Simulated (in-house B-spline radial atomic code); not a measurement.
**Rn⁷¹⁺: excited configurations in jj coupling**

How much energy does it take to promote electrons of Rn⁷¹⁺ to other shells? Each configuration is solved by itself and compared with the reference.

Program: in-house B-spline radial atomic code version 1. Level of theory: Dirac-Hartree-Fock, average of configuration, Fermi nucleus, basis-set limit. These are calculated values, not measurements, unless marked.

### 1 The system

- element: radon (Z = 86)
- charge: +71
- electrons: 15
- configuration: 1s2 2s2 2p6 3s2 3p-2 3p+1
- Hamiltonian: Dirac-Coulomb
- nucleus: Fermi, rms radius 5.691 fm

In configurations, a minus sign after the shell means j = l − 1/2 and a plus sign j = l + 1/2; the count of electrons follows.

Settings, as recorded:

```ini
Z = 86
electrons = 15.0
configuration = 1s2 2s2 2p6 3s2 3p-2 3p+1
hamiltonian = dirac
method = hf
spin_polarised = False
nucleus = fermi
rms_radius = 5.6915
mass_number = 222
atomic_mass = 222.017576017
speed_of_light = 137.035999084
```

The reference is known from an earlier run: -17324.111313 hartree in all. Up to eight levels, counted from the top:

```csv
orbital,occupation,energy (eV),<r> (bohr)
1s1/2,2,-105393.0,0.01504
2s1/2,2,-24239.7,0.06179
2p1/2,2,-23593.7,0.05044
2p3/2,4,-20760.6,0.05957
3s1/2,2,-9702.68,0.1515
3p1/2,2,-9471.05,0.1417
3p3/2,1,-8723.33,0.1552
```

### 2 Configuration 1s2 2s2 2p-1 2p+4 3s2 3p+3 3d-1

Settings: those of step 1 with these lines changed.

```diff
@@ -2,3 +2,3 @@
 electrons = 15.0
-configuration = 1s2 2s2 2p6 3s2 3p-2 3p+1
+configuration = 1s2 2s2 2p-1 2p+4 3s2 3p+3 3d-1
 hamiltonian = dirac
```

Results of the run (chosen fields of its result record, rounded):

```text
{
  "status": "converged",
  "scf [iteration, energy, orbital gradient]": [
    [1, -16662.7768351, 16.8],
    [2, -16714.1136729, 0.5],
    [3, -16714.1704398, 0.24],
    [4, -16714.1835655, 0.115],
    [5, -16714.1875059, 0.00468],
    [6, -16714.1875118, 6.72e-06],
    [7, -16714.1875118, 8.75e-08]
  ],
  "energy [hartree]": {"total": -16714.1875118, "kinetic": 20429.1739081, "nuclear": -38320.903281, "coulomb": 1345.47650584, "exact_exchange": -167.934644764},
  "breit [hartree]": {"gaunt": 23.21248, "retardation": -2.167034, "frequency_dependence": -0.6858582},
  "qed [hartree]": {"self_energy": 25.0392, "uehling": -5.681963, "wichmann_kroll": 0.2779469},
  "recoil [hartree]": 0.03116452,
  "total_with_corrections [hartree]": -16674.1615817,
  "orbitals [hartree, bohr; first row names the columns]": [
    ["name", "occ", "eps", "<r>"],
    ["1s1/2", 2.0, -3890.3422, 0.015022],
    ["2s1/2", 2.0, -897.873, 0.061538],
    ["2p1/2", 1.0, -876.84005, 0.050226],
    ["2p3/2", 4.0, -771.40574, 0.059207],
    ["3s1/2", 2.0, -358.78888, 0.15081],
    ["3p3/2", 3.0, -322.61338, 0.15427],
    ["3d3/2", 1.0, -312.33427, 0.1311]
  ],
  "sum_r [bohr^k]": {"-1": 445.6779, "1": 1.335705, "2": 0.1846499},
  "energy_minus_base [hartree]": 609.923801,
  "energy_minus_base_with_corrections [hartree]": 606.816565
}
```

It took 0.23 s on 1 thread, shared host.

energy_minus_base is the energy less that of the reference run.

### 3 Configuration 1s2 2s2 2p6 3s1 3p-1 3p+2 7g-1

Settings: those of step 2 with these lines changed.

```diff
@@ -2,3 +2,3 @@
 electrons = 15.0
-configuration = 1s2 2s2 2p-1 2p+4 3s2 3p+3 3d-1
+configuration = 1s2 2s2 2p6 3s1 3p-1 3p+2 7g-1
 hamiltonian = dirac
```

Results of the run:

```text
{
  "status": "converged",
  "scf [iteration, energy, orbital gradient]": [
    [1, -16941.5314605, 17.2],
    [2, -16993.1730777, 0.654],
    [3, -16993.2501698, 0.313],
    [4, -16993.2678023, 0.15],
    [5, -16993.2730146, 0.00661],
    [6, -16993.2730249, 4.26e-06],
    [7, -16993.2730249, 1.38e-08]
  ],
  "energy [hartree]": {"total": -16993.2730249, "kinetic": 20968.6819061, "nuclear": -39156.5210334, "coulomb": 1371.8175313, "exact_exchange": -177.251428889},
  "breit [hartree]": {"gaunt": 25.65078, "retardation": -2.331108, "frequency_dependence": -0.6354529},
  "qed [hartree]": {"self_energy": 24.73045, "uehling": -5.637934, "wichmann_kroll": 0.276555},
  "recoil [hartree]": 0.02981791,
  "total_with_corrections [hartree]": -16951.1899172,
  "orbitals [hartree, bohr; first row names the columns]": [
    ["name", "occ", "eps", "<r>"],
    ["1s1/2", 2.0, -3881.5147, 0.015034],
    ["2s1/2", 2.0, -897.06121, 0.061771],
    ["2p1/2", 2.0, -873.44701, 0.050446],
    ["2p3/2", 4.0, -769.64393, 0.059487],
    ["3s1/2", 1.0, -361.25631, 0.15092],
    ["3p1/2", 1.0, -352.63408, 0.141],
    ["3p3/2", 2.0, -324.45682, 0.15453],
    ["7g7/2", 1.0, -53.281364, 0.87308]
  ],
  "sum_r [bohr^k]": {"-1": 455.3933, "1": 1.966511, "2": 1.000679},
  "energy_minus_base [hartree]": 330.838288,
  "energy_minus_base_with_corrections [hartree]": 329.788229
}
```

It took 0.29 s on 1 thread, shared host.

### 4 Configuration 1s2 2s2 2p6 3s2 3p-1 3p+1 7f+1

Settings: those of step 3 with these lines changed.

```diff
@@ -2,3 +2,3 @@
 electrons = 15.0
-configuration = 1s2 2s2 2p6 3s1 3p-1 3p+2 7g-1
+configuration = 1s2 2s2 2p6 3s2 3p-1 3p+1 7f+1
 hamiltonian = dirac
```

Results of the run:

```text
{
  "status": "converged",
  "scf [iteration, energy, orbital gradient]": [
    [1, -16977.8682195, 17.3],
    [2, -17029.5181793, 0.653],
    [3, -17029.5890678, 0.313],
    [4, -17029.6053549, 0.15],
    [5, -17029.6101994, 0.00636],
    [6, -17029.610208, 6.78e-06],
    [7, -17029.610208, 3.97e-08]
  ],
  "energy [hartree]": {"total": -17029.610208, "kinetic": 21083.5765657, "nuclear": -39308.2420466, "coulomb": 1376.99939868, "exact_exchange": -181.944125729},
  "breit [hartree]": {"gaunt": 25.63082, "retardation": -2.292935, "frequency_dependence": -0.5904301},
  "qed [hartree]": {"self_energy": 25.09921, "uehling": -5.733673, "wichmann_kroll": 0.2810066},
  "recoil [hartree]": 0.03028608,
  "total_with_corrections [hartree]": -16987.1859275,
  "orbitals [hartree, bohr; first row names the columns]": [
    ["name", "occ", "eps", "<r>"],
    ["1s1/2", 2.0, -3881.367, 0.015034],
    ["2s1/2", 2.0, -897.22764, 0.061722],
    ["2p1/2", 2.0, -873.45723, 0.050442],
    ["2p3/2", 4.0, -769.47597, 0.059494],
    ["3s1/2", 2.0, -360.59772, 0.15102],
    ["3p1/2", 1.0, -352.94164, 0.14102],
    ["3p3/2", 1.0, -324.88815, 0.15451],
    ["7f7/2", 1.0, -53.521981, 0.92426]
  ],
  "sum_r [bohr^k]": {"-1": 457.1591, "1": 2.014204, "2": 1.102379},
  "energy_minus_base [hartree]": 294.501105,
  "energy_minus_base_with_corrections [hartree]": 293.792219
}
```

Wall time 0.27 s (1 thread, shared host).

### 5 Configuration 1s2 2s2 2p-2 2p+3 3s2 3p-1 3p+2 6s1

Settings: those of step 4 with these lines changed.

```diff
@@ -2,3 +2,3 @@
 electrons = 15.0
-configuration = 1s2 2s2 2p6 3s2 3p-1 3p+1 7f+1
+configuration = 1s2 2s2 2p-2 2p+3 3s2 3p-1 3p+2 6s1
 hamiltonian = dirac
```

Results of the run:

```text
{
  "status": "converged",
  "scf [iteration, energy, orbital gradient]": [
    [1, -16563.1617035, 17.8],
    [2, -16613.5597628, 0.573],
    [3, -16613.6111897, 0.277],
    [4, -16613.6231304, 0.133],
    [5, -16613.6267356, 0.00482],
    [6, -16613.6267404, 4.88e-06],
    [7, -16613.6267404, 2.69e-08]
  ],
  "energy [hartree]": {"total": -16613.6267404, "kinetic": 20674.8610928, "nuclear": -38412.6934515, "coulomb": 1289.19823807, "exact_exchange": -164.992619861},
  "breit [hartree]": {"gaunt": 24.28781, "retardation": -2.121379, "frequency_dependence": -0.4838807},
  "qed [hartree]": {"self_energy": 25.047, "uehling": -5.750962, "wichmann_kroll": 0.2817534},
  "recoil [hartree]": 0.03009652,
  "total_with_corrections [hartree]": -16572.3363031,
  "orbitals [hartree, bohr; first row names the columns]": [
    ["name", "occ", "eps", "<r>"],
    ["1s1/2", 2.0, -3891.4623, 0.015029],
    ["2s1/2", 2.0, -902.40453, 0.061556],
    ["2p1/2", 2.0, -880.5245, 0.050252],
    ["2p3/2", 3.0, -776.05351, 0.059153],
    ["3s1/2", 2.0, -362.47658, 0.15036],
    ["3p1/2", 1.0, -354.85403, 0.14026],
    ["3p3/2", 2.0, -326.20437, 0.15391],
    ["6s1/2", 1.0, -80.262062, 0.67198]
  ],
  "sum_r [bohr^k]": {"-1": 446.746, "1": 1.851911, "2": 0.6637375},
  "energy_minus_base [hartree]": 710.484572,
  "energy_minus_base_with_corrections [hartree]": 708.641843
}
```

Run time: 0.23 s. Hardware: 1 thread, shared host.

### 6 Configuration 1s2 2s2 2p-1 2p+4 3s2 3p-2 3p+1 6p-1

Settings: those of step 5 with these lines changed.

```diff
@@ -2,3 +2,3 @@
 electrons = 15.0
-configuration = 1s2 2s2 2p-2 2p+3 3s2 3p-1 3p+2 6s1
+configuration = 1s2 2s2 2p-1 2p+4 3s2 3p-2 3p+1 6p-1
 hamiltonian = dirac
```

Results of the run:

```text
{
  "status": "converged",
  "scf [iteration, energy, orbital gradient]": [
    [1, -16486.0914756, 15.9],
    [2, -16536.5981228, 3.56],
    [3, -16536.6543333, 1.4],
    [4, -16536.6679826, 0.529],
    [5, -16536.67277, 0.142],
    [6, -16536.6728067, 0.0131],
    [7, -16536.6728111, 0.0154],
    [8, -16536.6728118, 0.000473],
    [9, -16536.6728118, 0.000358],
    [10, -16536.6728118, 9.35e-05],
    [11, -16536.6728118, 1.41e-05],
    [12, -16536.6728118, 4.3e-07]
  ],
  "energy [hartree]": {"total": -16536.6728118, "kinetic": 20397.2408863, "nuclear": -38050.0219616, "coulomb": 1282.21580528, "exact_exchange": -166.107541832},
  "breit [hartree]": {"gaunt": 23.50607, "retardation": -2.122597, "frequency_dependence": -0.5896997},
  "qed [hartree]": {"self_energy": 25.04627, "uehling": -5.713107, "wichmann_kroll": 0.2796842},
  "recoil [hartree]": 0.03040342,
  "total_with_corrections [hartree]": -16496.2357911,
  "orbitals [hartree, bohr; first row names the columns]": [
    ["name", "occ", "eps", "<r>"],
    ["1s1/2", 2.0, -3894.4489, 0.015025],
    ["2s1/2", 2.0, -902.87102, 0.061527],
    ["2p1/2", 1.0, -880.8995, 0.051306],
    ["2p3/2", 4.0, -776.16409, 0.059199],
    ["3s1/2", 2.0, -362.3874, 0.15033],
    ["3p1/2", 2.0, -354.12631, 0.14026],
    ["3p3/2", 1.0, -326.41786, 0.15369],
    ["6p1/2", 1.0, -80.923551, 0.66561]
  ],
  "sum_r [bohr^k]": {"-1": 442.5284, "1": 1.841683, "2": 0.6541703},
  "energy_minus_base [hartree]": 787.438501,
  "energy_minus_base_with_corrections [hartree]": 784.742355
}
```

Run time: 0.32 s. Hardware: 1 thread, shared host.

### 7 Run with 1s2 2s2 2p6 3s2 3p-1 3p+2

Settings: those of step 6 with these lines changed.

```diff
@@ -2,3 +2,3 @@
 electrons = 15.0
-configuration = 1s2 2s2 2p-1 2p+4 3s2 3p-2 3p+1 6p-1
+configuration = 1s2 2s2 2p6 3s2 3p-1 3p+2
 hamiltonian = dirac
```

Results of the run:

```text
{
  "status": "converged",
  "scf [iteration, energy, orbital gradient]": [
    [1, -17245.9534093, 17.1],
    [2, -17296.7039593, 0.649],
    [3, -17296.7758378, 0.311],
    [4, -17296.7923184, 0.149],
    [5, -17296.7972072, 0.00638],
    [6, -17296.7972162, 6.25e-06],
    [7, -17296.7972162, 4.66e-08]
  ],
  "energy [hartree]": {"total": -17296.7972162, "kinetic": 21365.6105921, "nuclear": -39934.7916165, "coulomb": 1459.47074549, "exact_exchange": -187.086937312},
  "breit [hartree]": {"gaunt": 26.10333, "retardation": -2.385167, "frequency_dependence": -0.6289294},
  "qed [hartree]": {"self_energy": 25.15121, "uehling": -5.731188, "wichmann_kroll": 0.2809218},
  "recoil [hartree]": 0.03046762,
  "total_with_corrections [hartree]": -17253.9765694,
  "orbitals [hartree, bohr; first row names the columns]": [
    ["name", "occ", "eps", "<r>"],
    ["1s1/2", 2.0, -3874.3007, 0.015035],
    ["2s1/2", 2.0, -891.37396, 0.061771],
    ["2p1/2", 2.0, -867.27058, 0.050491],
    ["2p3/2", 4.0, -763.68701, 0.059549],
    ["3s1/2", 2.0, -356.83104, 0.15147],
    ["3p1/2", 1.0, -348.64653, 0.14153],
    ["3p3/2", 2.0, -320.73318, 0.15512]
  ],
  "sum_r [bohr^k]": {"-1": 464.4445, "1": 1.247503, "2": 0.1651323},
  "energy_minus_base [hartree]": 27.3140963,
  "energy_minus_base_with_corrections [hartree]": 27.0015771
}
```

Wall time 0.18 s (1 thread, shared host).

### 8 Energies above the reference

| net move | configuration | energy above the reference (eV) | with Breit, QED, recoil (eV) | largest <r> (bohr) |
| --- | --- | --- | --- | --- |
| 3p1/2 → 3p3/2 | 1s2 2s2 2p6 3s2 3p-1 3p+2 | 743.25 | 734.75 | 0.155 |
| 3p1/2 → 7f7/2 | 1s2 2s2 2p6 3s2 3p-1 3p+1 7f+1 | 8013.78 | 7994.49 | 0.924 |
| 3p1/2, 3s → 3p3/2, 7g7/2 | 1s2 2s2 2p6 3s1 3p-1 3p+2 7g-1 | 9002.57 | 8973.99 | 0.873 |
| 2p1/2, 2×3p1/2 → 3d3/2, 2×3p3/2 | 1s2 2s2 2p-1 2p+4 3s2 3p+3 3d-1 | 16596.9 | 16512.3 | 0.154 |
| 2p3/2, 3p1/2 → 3p3/2, 6s | 1s2 2s2 2p-2 2p+3 3s2 3p-1 3p+2 6s1 | 19333.3 | 19283.1 | 0.672 |
| 2p1/2 → 6p1/2 | 1s2 2s2 2p-1 2p+4 3s2 3p-2 3p+1 6p-1 | 21427.3 | 21353.9 | 0.666 |

What this shows: At the bottom stands 3p1/2 → 3p3/2 (743.25 eV), at the top 2p1/2 → 6p1/2 (21427.3 eV). 4 of them lie more than 2 % above the ionisation threshold that Koopmans' theorem gives (8723.33 eV), where such states can decay by emitting an electron. Two partly filled shells share a symmetry and can mix in the average, which may lower the energy, for: 2p3/2, 3p1/2 → 3p3/2, 6s; 2p1/2 → 6p1/2. These are averages over configurations, without correlation, not spectroscopic levels.
